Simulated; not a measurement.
# Al2GaSb3: the cost of one run

Computed with an electronic-structure code (DFT PBE, scalar-relativistic, plane waves, PAW, unless a step's input says otherwise).

## Step 1: The system as given

Symmetry: I-4m2, No. 119, tetragonal system. The conventional cell has a = 4.042 Å, b = 4.042 Å, c = 17.148 Å, α = 90.00°, β = 90.00°, γ = 90.00°. Al (site symmetry 2mm) has 4 Sb at 2.48 Å in its first shell of neighbours. Around Ga (site symmetry -4m2) lie 4 Sb at 2.48 Å. Around Sb (site symmetry 2mm) lie 2 Ga at 2.48 Å and 2 Al at 2.48 Å. Sb (site symmetry -4m2) is surrounded by 4 Al at 2.48 Å.

Coordinates:

```cif
data_structure
_symmetry_space_group_name_H-M 'I-4m2'
_symmetry_Int_Tables_number 119
_cell_length_a 4.0419
_cell_length_b 4.0419
_cell_length_c 17.1483
_cell_angle_alpha 90.000
_cell_angle_beta 90.000
_cell_angle_gamma 90.000
_cell_volume 280.15
loop_
_atom_site_label
_atom_site_type_symbol
_atom_site_symmetry_multiplicity
_atom_site_Wyckoff_symbol
_atom_site_fract_x
_atom_site_fract_y
_atom_site_fract_z
_atom_site_occupancy
Al1 Al 4 f 0.00000 0.50000 0.08333 1
Ga1 Ga 2 d 0.50000 0.00000 0.25000 1
Sb1 Sb 4 e 0.50000 0.50000 0.33333 1
Sb2 Sb 2 b 0.50000 0.50000 0.00000 1
```

The start is an ordering of an alloy on its end members' structure types: elements ordered on the sites of the AlSb type, Al/Ga on Al (I-4m2, No. 119).

## Step 2: Probe: one point on a coarse mesh

The input, input.yaml:

```yaml
crystal:
  lattice:
    - [-2.0209469, 2.0209469, 8.57415154]
    - [2.0209469, -2.0209469, 8.57415154]
    - [2.0209469, 2.0209469, -8.57415154]
  atoms:
    - { symbol: Al, position: [0.58333333, 0.08333333, 0.5] }
    - { symbol: Al, position: [0.91666667, 0.41666667, 0.5] }
    - { symbol: Ga, position: [0.25, 0.75, 0.5] }
    - { symbol: Sb, position: [0.83333333, 0.83333333, 0.0] }
    - { symbol: Sb, position: [0.5, 0.5, 0.0] }
    - { symbol: Sb, position: [0.16666667, 0.16666667, 0.0] }
basis:
  ecutwfc: 420
kpoints:
  mp_grid: { grid: [6, 6, 6] }
hamiltonian:
  xc: pbe
scf:
  occupations: { method: gaussian, width: 0.1 }
  lower_state_search: "off"
output:
  forces: true
  stress: true
  eigenvalues: true
```

Run with:

```console
> dft run input.yaml --threads 1 --pin off --max-ram 2560MiB --backend cpu --events-out ev --progress --plain --runs-dir out
```

What time and memory should one allow on 1 thread of Intel Xeon at 2.50GHz (Skylake/Cascade Lake), shared host?

About 28 s, with a peak of 0.45 GiB.
